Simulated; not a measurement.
# YMn2: one candidate structure, part 2 of 3

Where does YMn2 go from the start given, rutile type (P4_2/mnm, No. 136)?

DFT PBE, scalar-relativistic, plane waves, PAW. Earlier steps stand in the parts before.

### Step 3. A loose first relaxation

File input.yaml:

```yaml
crystal:
  lattice:
    - [5.3396877883, 0.0, 0.0]
    - [0.0, 5.3396877883, 0.0]
    - [0.0, 0.0, 3.4392982511]
  atoms:
    - { symbol: "Y", position: [0.0, 0.0, 0.0], spin: -0.16 }
    - { symbol: "Y", position: [0.5, 0.5, 0.5], spin: -0.16 }
    - { symbol: Mn, position: [0.306, 0.306, 0.0], spin: 2.68 }
    - { symbol: Mn, position: [0.194, 0.806, 0.5], spin: 2.68 }
    - { symbol: Mn, position: [0.694, 0.694, 0.0], spin: 2.68 }
    - { symbol: Mn, position: [0.806, 0.194, 0.5], spin: 2.68 }
basis:
  ecutwfc: 420
kpoints:
  mp_grid: { grid: [4, 4, 6] }
hamiltonian:
  xc: pbe
scf:
  occupations: { method: gaussian, width: 0.1 }
  lower_state_search: "off"
output:
  forces: true
  stress: true
  eigenvalues: true
  populations: true
magnetization:
  spin_polarized: true
relax:
  adjacent_minimum: "off"
  f_tol: 0.04
  max_steps: 70
  cell: { stress_tol: 0.4 }
```

Run with:

```bash
$ dft run input.yaml --threads 1 --pin off --max-ram 2560MiB --backend cpu --events-out ev --progress --plain --runs-dir out
```

Output:

```text
Warning: RAYON_NUM_THREADS=1 ignored (pool sized by the plan → 1); use --threads N
Engine: dft, x86_64-unknown-linux-gnu
Pseudopotentials: kind: paw
Pseudopotential: Y, paw, valence charge 11, recommended cutoff 420 eV (normal), Y.paw
Pseudopotential: Mn, paw, valence charge 15, recommended cutoff 420 eV (normal), Mn.paw
Functional definition: PBE
  parameter kappa = 0.804
  parameter beta = 0.06672455060314922
  exchange = pbe_x(kappa = kappa, mu = beta*pi^2/3)
  correlation = pbe_c(beta = beta)
Crystal: 6 atoms, lattice volume = 98.062 Å³
Basis set: ecut = 420 eV, 1915 PW (Γ), exchange–correlation on 72×72×48 points (8 copies of the dense FFT grid, shifted against one another)
Bands: 56, of which v1, the nominal top of the filled ones, is band 41 counted from 1 (40 counted from 0)
Symmetry: 16 space group operations
Space group: P42/mnm (ITA 136), of the structure as read, at distance tolerance 4.6e-5 Å
Magnetic group: BNS 136.495 (UNI 1155), of the structure as read, at distance tolerance 4.6e-5 Å
k-points: 24 of 96
Non-local potential: Y, projectors of the file, l = 0: 3, l = 1: 2, l = 2: 2, l = 3: 1
Non-local potential: Mn, projectors of the file, l = 0: 3, l = 1: 2, l = 2: 3, l = 3: 1
PAW form: soft (Blöchl's): semilocal exchange-correlation on the pseudo side does not see the compensation charge
PAW one-centre angular grid: Y, 590 points (default); XC on 64 Gauss nodes
PAW one-centre angular grid: Mn, 590 points (default); XC on 64 Gauss nodes
Initial density: superposition of atomic densities (chi_scale 0.1, normalization cell)
Starting moments: Σ|m| = 11.04 μB on 6 of 6 sites
Initial wavefunctions: pseudopotential atomic-orbital guess
Functional: x = pbe(κ = 0.804, μ = 0.2195149727645171), c = pbe(β = 0.06672455060314922)
SCF iter   1: F=—  HF=-23279.330641 eV  |F-HF|=—  |Δ(HF+E_count)|=         —  Δρ=5.91e-2 (↑4.41e-2 ↓5.91e-2)  dr2=1.05e1  dr2_m=3.00e-1  M=9.171 μB ∫|m|=10.115 μB  β_m=1.00  ethr=3.10e-3  ⟨swp⟩=6.0  Hψ=9361  notcnv=0  defer=2
preconditioner: auto → Kerker (q_TF=auto, 2.648 Å⁻¹)  [metal: Δε(μ)=0.016 eV  Ē_g=9.813 eV  σ=0.100 eV  W_gap=0.09  n_scr=38 (ndim 8)  ℏωp=25.4 eV  f_vac=0.000  D(μ)=6.44/eV (n_scr^D=66)]
spin=Collinear: Kerker preconditioning applied to the charge; magnetization (m = ρ↑ − ρ↓) channel mixes plain (no charge-response kernel on spin).
SCF iter   2: F=—  HF=-23278.703778 eV  |F-HF|=—  |Δ(HF+E_count)|=   6.27e-1  Δρ=2.51e-2 (↑2.51e-2 ↓2.28e-2)  dr2=3.56e0  dr2_m=8.31e-2  M=9.270 μB ∫|m|=10.659 μB  β_m=1.00  ethr=3.10e-3  ⟨swp⟩=2.5  Hψ=4537  notcnv=0  defer=246
SCF iter   3: F=—  HF=-23278.143553 eV  |F-HF|=—  |Δ(HF+E_count)|=   5.60e-1  Δρ=1.82e-2 (↑1.82e-2 ↓1.47e-2)  dr2=2.04e0  dr2_m=1.59e-2  M=9.406 μB ∫|m|=10.873 μB  β_m=1.00  ethr=3.10e-3  ⟨swp⟩=2.0  Hψ=2878  notcnv=0  defer=246
SCF iter   4: F=—  HF=-23277.452361 eV  |F-HF|=—  |Δ(HF+E_count)|=   6.91e-1  Δρ=9.32e-3 (↑5.76e-3 ↓9.32e-3)  dr2=1.01e-1  dr2_m=1.17e-2  M=9.655 μB ∫|m|=10.998 μB  β_m=0.30  ethr=2.49e-3  ⟨swp⟩=2.3  Hψ=3892  notcnv=0  defer=248
SCF iter   5: F=—  HF=-23277.488393 eV  |F-HF|=—  |Δ(HF+E_count)|=   3.60e-2  Δρ=5.87e-3 (↑3.50e-3 ↓5.87e-3)  dr2=4.02e-2  dr2_m=7.88e-3  M=9.691 μB ∫|m|=11.025 μB  β_m=0.30  ethr=1.23e-4  ⟨swp⟩=2.0  Hψ=3440  notcnv=0  defer=252
SCF iter   6: F=—  HF=-23277.507173 eV  |F-HF|=—  |Δ(HF+E_count)|=   1.88e-2  Δρ=3.24e-3 (↑3.24e-3 ↓2.93e-3)  dr2=5.78e-3  dr2_m=6.04e-3  M=9.720 μB ∫|m|=11.043 μB  β_m=0.30  ethr=4.90e-5  ⟨swp⟩=2.0  Hψ=3683  notcnv=0  defer=252
SCF iter   7: F=—  HF=-23277.514704 eV  |F-HF|=—  |Δ(HF+E_count)|=   7.53e-3  Δρ=2.36e-3 (↑2.36e-3 ↓2.14e-3)  dr2=9.37e-4  dr2_m=4.35e-3  M=9.740 μB ∫|m|=11.057 μB  β_m=0.30  ethr=7.05e-6  ⟨swp⟩=2.0  Hψ=3524  notcnv=0  defer=252
SCF iter   8: F=—  HF=-23277.519118 eV  |F-HF|=—  |Δ(HF+E_count)|=   4.41e-3  Δρ=2.03e-3 (↑2.03e-3 ↓1.55e-3)  dr2=6.06e-4  dr2_m=2.74e-3  M=9.750 μB ∫|m|=11.071 μB  β_m=0.30  ethr=1.14e-6  ⟨swp⟩=2.0  Hψ=3664  notcnv=0  defer=252
SCF iter   9: F=—  HF=-23277.521287 eV  |F-HF|=—  |Δ(HF+E_count)|=   2.17e-3  Δρ=1.43e-3 (↑1.43e-3 ↓1.35e-3)  dr2=2.11e-5  dr2_m=1.73e-3  M=9.759 μB ∫|m|=11.083 μB  β_m=0.30  ethr=7.39e-7  ⟨swp⟩=2.0  Hψ=3855  notcnv=0  defer=252
SCF iter  10: F=—  HF=-23277.522459 eV  |F-HF|=—  |Δ(HF+E_count)|=   1.17e-3  Δρ=1.17e-3 (↑1.10e-3 ↓1.17e-3)  dr2=1.25e-5  dr2_m=1.16e-3  M=9.769 μB ∫|m|=11.093 μB  β_m=0.30  ethr=2.57e-8  ⟨swp⟩=2.0  Hψ=4485  notcnv=0  defer=252
Mixer restart at iter 10: flushing history
spin-set hold released at iteration 10 (site moments contracting): the magnetisation degrees of freedom join the quasi-Newton model from the next iteration; the mixer history was flushed
SCF iter  11: F=—  HF=-23277.523122 eV  |F-HF|=—  |Δ(HF+E_count)|=   6.63e-4  Δρ=9.74e-4 (↑8.94e-4 ↓9.74e-4)  dr2=1.23e-5  dr2_m=7.81e-4  M=9.776 μB ∫|m|=11.102 μB  β_m=0.65  ethr=1.52e-8  ⟨swp⟩=2.0  Hψ=4426  notcnv=0  defer=252
SCF iter  12: F=—  HF=-23277.524003 eV  |F-HF|=—  |Δ(HF+E_count)|=   8.81e-4  Δρ=2.20e-4 (↑1.79e-4 ↓2.20e-4)  dr2=7.69e-6  dr2_m=3.40e-5  M=9.799 μB ∫|m|=11.132 μB  β_m=0.82  ethr=1.50e-8  ⟨swp⟩=3.0  Hψ=5105  notcnv=0  defer=252
SCF iter  13: F=—  HF=-23277.524031 eV  |F-HF|=—  |Δ(HF+E_count)|=   2.73e-5  Δρ=7.82e-5 (↑7.82e-5 ↓2.64e-5)  dr2=7.89e-6  dr2_m=7.48e-7  M=9.803 μB ∫|m|=11.139 μB  β_m=0.91  ethr=9.38e-9  ⟨swp⟩=2.0  Hψ=4179  notcnv=0  defer=252
SCF iter  14: F=—  HF=-23277.524035 eV  |F-HF|=—  |Δ(HF+E_count)|=   3.91e-6  Δρ=1.02e-4 (↑1.02e-4 ↓8.92e-5)  dr2=2.93e-5  dr2_m=8.28e-8  M=9.803 μB ∫|m|=11.139 μB  β_m=0.91  ethr=9.38e-9  ⟨swp⟩=2.0  Hψ=4237  notcnv=0  defer=252
SCF iter  15: F=—  HF=-23277.524030 eV  |F-HF|=—  |Δ(HF+E_count)|=   4.42e-6  Δρ=1.28e-5 (↑1.28e-5 ↓7.83e-6)  dr2=2.89e-7  dr2_m=1.33e-8  M=9.803 μB ∫|m|=11.139 μB  β_m=0.93  ethr=9.38e-9  ⟨swp⟩=2.0  Hψ=4226  notcnv=0  defer=252
SCF iter  16: F=-23277.524030 eV  HF=-23277.524030 eV  |F-HF|=2.05e-8  |Δ(HF+E_count)|=   1.98e-8  Δρ=2.93e-6 (↑2.42e-6 ↓2.93e-6)  dr2=2.47e-8  dr2_m=4.45e-10  M=9.803 μB ∫|m|=11.139 μB  ethr=1.22e-10  ⟨swp⟩=10.4  Hψ=10779  notcnv=0
SCF 1 converged in 16 iterations: F = -23277.524030 eV  dr2 = 2.47e-8
relax step   1: F+E_penalty+E_count = -23277.52403009 eV  Δ(F+E_penalty+E_count) = +0.000e0 eV  max|allowed force component| = 8.181e-1 eV/Å  Δτ_max = 0.0000 Å  P = +30.602 GPa  Ω = 98.062 Å³  (16 SCF iters, dr2 threshold 1.00e-7 eV, accepted)
[... from here on, the SCF cycles and remarks between the steps are left out ...]
relax step   2: F+E_penalty+E_count = -23279.14783187 eV  Δ(F+E_penalty+E_count) = -1.624e0 eV  max|allowed force component| = 4.050e-1 eV/Å  Δτ_max = 0.0039 Å  P = +19.025 GPa  Ω = 106.851 Å³  energy of the carried Pulay correction = -1.800e-3 eV  (7 SCF iters, dr2 threshold 6.00e-7 eV, accepted)
relax step   3: F+E_penalty+E_count = -23280.19369997 eV  Δ(F+E_penalty+E_count) = -1.046e0 eV  max|allowed force component| = 9.046e-2 eV/Å  Δτ_max = 0.0019 Å  P = +12.421 GPa  Ω = 115.212 Å³  energy of the carried Pulay correction = -3.375e-3 eV  (9 SCF iters, dr2 threshold 6.00e-7 eV, accepted)
relax step   4: F+E_penalty+E_count = -23280.89090633 eV  Δ(F+E_penalty+E_count) = -6.972e-1 eV  max|allowed force component| = 9.642e-2 eV/Å  Δτ_max = 0.0123 Å  P = +7.714 GPa  Ω = 123.269 Å³  energy of the carried Pulay correction = -4.782e-3 eV  (8 SCF iters, dr2 threshold 6.00e-7 eV, accepted)
relax step   5: F+E_penalty+E_count = -23281.42573700 eV  Δ(F+E_penalty+E_count) = -5.348e-1 eV  max|allowed force component| = 2.302e-1 eV/Å  Δτ_max = 0.0301 Å  P = +5.781 GPa  Ω = 129.740 Å³  energy of the carried Pulay correction = -5.841e-3 eV  (8 SCF iters, dr2 threshold 6.00e-7 eV, accepted)
relax step   6: F+E_penalty+E_count = -23281.90301868 eV  Δ(F+E_penalty+E_count) = -4.773e-1 eV  max|allowed force component| = 3.972e-1 eV/Å  Δτ_max = 0.0430 Å  P = +2.750 GPa  Ω = 135.390 Å³  energy of the carried Pulay correction = -6.719e-3 eV  (8 SCF iters, dr2 threshold 6.00e-7 eV, accepted)
relax step   7: F+E_penalty+E_count = -23282.37362642 eV  Δ(F+E_penalty+E_count) = -4.706e-1 eV  max|allowed force component| = 3.687e-1 eV/Å  Δτ_max = 0.0729 Å  P = +0.105 GPa  Ω = 137.649 Å³  energy of the carried Pulay correction = -7.058e-3 eV  (10 SCF iters, dr2 threshold 6.00e-7 eV, accepted)
relax step   8: F+E_penalty+E_count = -23282.69416306 eV  Δ(F+E_penalty+E_count) = -3.205e-1 eV  max|allowed force component| = 3.772e-2 eV/Å  Δτ_max = 0.0946 Å  P = -2.014 GPa  Ω = 135.987 Å³  energy of the carried Pulay correction = -6.809e-3 eV  (9 SCF iters, dr2 threshold 6.00e-7 eV, accepted)
relax step   9: F+E_penalty+E_count = -23282.76580784 eV  Δ(F+E_penalty+E_count) = -7.164e-2 eV  max|allowed force component| = 3.972e-2 eV/Å  Δτ_max = 0.0074 Å  P = -1.481 GPa  Ω = 131.286 Å³  energy of the carried Pulay correction = -6.085e-3 eV  (8 SCF iters, dr2 threshold 6.00e-7 eV, accepted)
relax step  10: F+E_penalty+E_count = -23282.77570375 eV  Δ(F+E_penalty+E_count) = -9.896e-3 eV  max|allowed force component| = 7.143e-2 eV/Å  Δτ_max = 0.0035 Å  P = +1.004 GPa  Ω = 126.497 Å³  energy of the carried Pulay correction = -5.318e-3 eV  (7 SCF iters, dr2 threshold 6.00e-7 eV, accepted)
relax step  11: F+E_penalty+E_count = -23282.78139944 eV  Δ(F+E_penalty+E_count) = -5.696e-3 eV  max|allowed force component| = 7.746e-3 eV/Å  Δτ_max = 0.0043 Å  P = +0.056 GPa  Ω = 127.620 Å³  energy of the carried Pulay correction = -5.501e-3 eV  (6 SCF iters, dr2 threshold 6.00e-7 eV, accepted)
relax step  12: F+E_penalty+E_count = -23283.60115686 eV  Δ(F+E_penalty+E_count) = -8.198e-1 eV  max|allowed force component| = 1.982e-2 eV/Å  Δτ_max = 0.0000 Å  P = +6.876 GPa  Ω = 127.620 Å³  stress off target by 1.77e1 GPa  SCF on the basis re-selected at this cell (its energy is not comparable with the rows above)  (9 SCF iters)
relax step  13: F+E_penalty+E_count = -23284.06055586 eV  Δ(F+E_penalty+E_count) = -4.594e-1 eV  max|allowed force component| = 4.408e-2 eV/Å  Δτ_max = 0.0160 Å  P = +5.113 GPa  Ω = 131.810 Å³  energy of the carried Pulay correction = -8.090e-4 eV  (9 SCF iters, dr2 threshold 6.00e-7 eV, accepted)
relax step  14: F+E_penalty+E_count = -23284.40267179 eV  Δ(F+E_penalty+E_count) = -3.421e-1 eV  max|allowed force component| = 4.536e-2 eV/Å  Δτ_max = 0.0171 Å  P = +3.279 GPa  Ω = 136.588 Å³  energy of the carried Pulay correction = -2.133e-3 eV  (7 SCF iters, dr2 threshold 6.00e-7 eV, accepted)
relax step  15: F+E_penalty+E_count = -23284.65068963 eV  Δ(F+E_penalty+E_count) = -2.480e-1 eV  max|allowed force component| = 2.063e-2 eV/Å  Δτ_max = 0.0163 Å  P = +2.211 GPa  Ω = 139.454 Å³  energy of the carried Pulay correction = -3.173e-3 eV  (7 SCF iters, dr2 threshold 6.00e-7 eV, accepted)
relax step  16: F+E_penalty+E_count = -23284.79127891 eV  Δ(F+E_penalty+E_count) = -1.406e-1 eV  max|allowed force component| = 4.087e-3 eV/Å  Δτ_max = 0.0053 Å  P = +0.986 GPa  Ω = 142.137 Å³  energy of the carried Pulay correction = -4.174e-3 eV  (7 SCF iters, dr2 threshold 6.00e-7 eV, accepted)
relax step  17: F+E_penalty+E_count = -23284.81956063 eV  Δ(F+E_penalty+E_count) = -2.828e-2 eV  max|allowed force component| = 5.264e-3 eV/Å  Δτ_max = 0.0040 Å  P = +0.030 GPa  Ω = 144.145 Å³  energy of the carried Pulay correction = -4.902e-3 eV  (7 SCF iters, dr2 threshold 6.00e-7 eV, accepted)
relax step  18: F+E_penalty+E_count = -23284.85365135 eV  Δ(F+E_penalty+E_count) = -3.409e-2 eV  max|allowed force component| = 4.242e-3 eV/Å  Δτ_max = 0.0000 Å  P = +0.424 GPa  Ω = 144.145 Å³  stress off target by 1.01e0 GPa  SCF on the basis re-selected at this cell (its energy is not comparable with the rows above)  (7 SCF iters)
relax step  19: F+E_penalty+E_count = -23284.85741668 eV  Δ(F+E_penalty+E_count) = -3.765e-3 eV  max|allowed force component| = 2.439e-2 eV/Å  Δτ_max = 0.0014 Å  P = +0.122 GPa  Ω = 145.203 Å³  energy of the carried Pulay correction = -1.599e-4 eV  (6 SCF iters, dr2 threshold 6.00e-7 eV, accepted)
relax step  20: F+E_penalty+E_count = -23284.85757056 eV  Δ(F+E_penalty+E_count) = -1.539e-4 eV  max|allowed force component| = 2.443e-2 eV/Å  Δτ_max = 0.0000 Å  P = +0.120 GPa  Ω = 145.203 Å³  stress off target by 2.20e-1 GPa  SCF on the basis re-selected at this cell (its energy is not comparable with the rows above)  (5 SCF iters)
basis re-selected at this cell: Δ(F+E_penalty+E_count) = -1.539e-4 eV, ΔP = -0.002 GPa vs the last step (what re-selecting the basis moved, of the pressure what is left beyond the Pulay correction that the steps carried, after the strain that the cell walked since its last selection, with what the two solves' SCF thresholds leave and, on support functions, any second-order correction that the steps lacked; it is no measure of the basis error at this ecutwfc). This SCF's stress stands 2.20e-1 GPa from its target on what of the cell is left free (relax.cell.stress_tol is 4.00e-1 GPa) and its largest allowed force component is 2.44e-2 eV/Å (relax.f_tol is 4.00e-2 eV/Å): within both
SCF converged after 5 iterations
Magnetization: 13.0683 μB (47.5342 up, 34.4658 down)
Absolute magnetization: 14.3600 μB (∫|ρ↑−ρ↓|, with the PAW one-centre terms)
Spin contamination: 0.7167 ħ² per cell (⟨S²⟩ above its minimum at these occupations)
Per-site moments (μB) at R_I (Å): [(-0.07924605680658817, 1.0361155259637882), (-0.07924605680658836, 1.0361155259637886), (3.033216665138641, 0.9290676666096025), (3.0332166651386374, 0.9290676666096017), (3.0332166651386396, 0.9290676666096025), (3.0332166651386356, 0.9290676666096017)]
Free energy (F): -23284.857571 eV
Harris-Foulkes:  -23284.857571 eV  (|F-HF|=2.00e-10)
Internal energy: -23284.826479 eV  (E = F + TS)
E sigma→0 (E₀):  -23284.842025 eV
Entropy (-TS):   -0.031092 eV (-5.182 meV/atom)
Fermi energy:    9.399747 eV
--- Per-component energies (eV) ---
  E_band       = -1497.821001
  E_kinetic    = 1828.913896
  E_local      = -11529.702950  (includes V_loc(G=0)·N_el)
  E_nonlocal   = 1100.062247
  E_hartree    = 4705.072472
  E_xc         = -792.626896
  E_vxc        = -968.297070  (∫ρ·V_xc dr)
  E_paw        = -10873.584965  (= ΣΔE_a)
  E_vpaw       = -1338.944008  (= ΣTr[D̂ρ^β])
  E_aug_tail   = -0.000033  (compensation charges beyond the density's cutoff)
  E_ewald      = -7722.960251
  E_smearing   = -0.031092  (= −TS)
  E_closure    = 0.000000  (closes the sum)
  Σ components = -23284.857571   (vs F -23284.857571, Δ=0.00e0)
--- Forces (eV/Å), atoms counted from 1 ---
  atom   1  Y      0.00000000     0.00000000    -0.00000000
  atom   2  Y      0.00000000     0.00000000     0.00000000
  atom   3  Mn     0.02442851     0.02442851     0.00000000
  atom   4  Mn    -0.02442851     0.02442851     0.00000000
  atom   5  Mn    -0.02442851    -0.02442851    -0.00000000
  atom   6  Mn     0.02442851    -0.02442851     0.00000000
  max |Σ_I F_I| component: 2.78e-17 eV/Å
--- Stress (GPa, compression-positive) ---
        0.069191      -0.000000       0.000000
       -0.000000       0.069191       0.000000
        0.000000       0.000000       0.220411
  P = ⅓ Tr σ = 0.1196 GPa (1.196 kbar)
--- Band table (eV; the first three rows and the last of 48) ---
  k-point 0 ↑: bands = ["-71.0113", "-71.0111", "-70.9400", "-70.9400", "-39.9093", "-39.9093", "-39.9037", "-39.8999", "-39.8602", "-39.8588", "-39.8488", "-39.8488", "-39.7456", "-39.7418", "-39.2868", "-39.2868", "-32.8914", "-32.8842", "-13.1157", "-13.1157", "-12.9300", "-12.9300", "-12.8896", "-12.8678", "3.9966", "5.8098", "6.3030", "6.6961", "6.7050", "6.7050", "6.7683", "7.0696", "7.0780", "7.0825", "7.0825", "7.1289", "7.3622", "7.7224", "7.7224", "7.8738", "7.9041", "7.9767", "8.2751", "8.2751", "8.6317", "8.6317", "9.6654", "10.3250", "10.5731", "10.8783", "10.8783", "11.1750", "11.1750", "11.2055", "12.1879", "13.0762"]
[... 3 lines left out ...]
--- Relaxed structure (17 steps of the walk, 17 accepted, 3 SCFs on fresh bases) ---
  F+E_penalty+E_count = -23284.85757056 eV   max|allowed force component| = 2.443e-2 eV/Å   (the final SCF, on the basis selected at the relaxed cell)
  cell:  # Å, volume = 145.2031 Å³
    - [5.144821033319114, -2.0070814802914934e-33, 0.0]
    - [-1.4495588468771896e-33, 5.144821033319114, 0.0]
    - [0.0, 0.0, 5.485739841009408]
  atoms:
    - { symbol: Y, position: [2.7749618101459717e-19, -4.399329699011886e-19, 0.0] }
    - { symbol: Y, position: [0.5, 0.5, 0.5000000000000001] }
    - { symbol: Mn, position: [0.34522239308081504, 0.34522239308081504, 0.0] }
    - { symbol: Mn, position: [0.15477760691918502, 0.8452223930808154, 0.5000000000000001] }
    - { symbol: Mn, position: [0.6547776069191851, 0.6547776069191851, 0.0] }
    - { symbol: Mn, position: [0.8452223930808154, 0.15477760691918502, 0.5000000000000001] }
--- Löwdin populations: 6 sites ---
  site symbol       q [e]    m [muB]
     0      Y     11.2421    -0.4006
     1      Y     11.2421    -0.4006
     2     Mn     14.7123     3.5084
     3     Mn     14.7123     3.5084
     4     Mn     14.7123     3.5084
     5     Mn     14.7123     3.5084
  spilling = 0.008129 (of n_electrons = 82.000000)
```

Run time: 9.4 min. Hardware: 1 thread of Intel Xeon Platinum 8259CL at 2.50GHz (Skylake/Cascade Lake), shared host; peak memory 0.64 GiB.

Step by step:

| step | E - E(step 1) (eV/cell) | largest force component (eV/Å) | pressure (GPa) | volume (Å³) |
| --- | --- | --- | --- | --- |
| 1 | 0.0000 | 0.8181 | 30.60 | 98.06 |
| 2 | -1.6238 | 0.4050 | 19.02 | 106.85 |
| 3 | -2.6697 | 0.0905 | 12.42 | 115.21 |
| 4 | -3.3669 | 0.0964 | 7.71 | 123.27 |
| 5 | -3.9017 | 0.2302 | 5.78 | 129.74 |
| 6 | -4.3790 | 0.3972 | 2.75 | 135.39 |
| 7 | -4.8496 | 0.3687 | 0.10 | 137.65 |
| 8 | -5.1701 | 0.0377 | -2.01 | 135.99 |
| 9 | -5.2418 | 0.0397 | -1.48 | 131.29 |
| 10 | -5.2517 | 0.0714 | 1.00 | 126.50 |
| 11 | -5.2574 | 0.0077 | 0.06 | 127.62 |
| 12 | -6.0771 | 0.0198 | 6.88 | 127.62 |
| 13 | -6.5365 | 0.0441 | 5.11 | 131.81 |
| 14 | -6.8786 | 0.0454 | 3.28 | 136.59 |
| 15 | -7.1267 | 0.0206 | 2.21 | 139.45 |
| 16 | -7.2672 | 0.0041 | 0.99 | 142.14 |
| 17 | -7.2955 | 0.0053 | 0.03 | 144.14 |
| 18 | -7.3296 | 0.0042 | 0.42 | 144.14 |
| 19 | -7.3334 | 0.0244 | 0.12 | 145.20 |
| 20 | -7.3335 | 0.0244 | 0.12 | 145.20 |

Step 1 is the start. Steps 12, 18, 20 each repeat the geometry before them on a plane-wave basis chosen anew, so the energy can jump there without any move.

|  | before | after | change |
| --- | --- | --- | --- |
| a (Å) | 5.340 | 5.145 | -3.6 % |
| b (Å) | 5.340 | 5.145 | -3.6 % |
| c (Å) | 3.439 | 5.486 | +59.5 % |
| volume (Å³/atom) | 16.34 | 24.20 | +48.1 % |
| shortest distance (Å) | 2.259 | 2.252 | -0.3 % |
| space group (0.01 Å) | P4_2/mnm | P4_2/mnm | same |

Forces and stress were held to the start's 16 operations: a distortion of lower symmetry was not tested.

Site by site:

```tsv
atom	moment in the atom's sphere (μB)	Löwdin electrons
Y1	-0.08	11.24
Y2	-0.08	11.24
Mn3	3.03	14.71
Mn4	3.03	14.71
Mn5	3.03	14.71
Mn6	3.03	14.71
```

The Löwdin counts miss 0.67 of the 82 electrons, which the atomic orbitals do not span, so they are no charges.

[end of part 2 of 3]
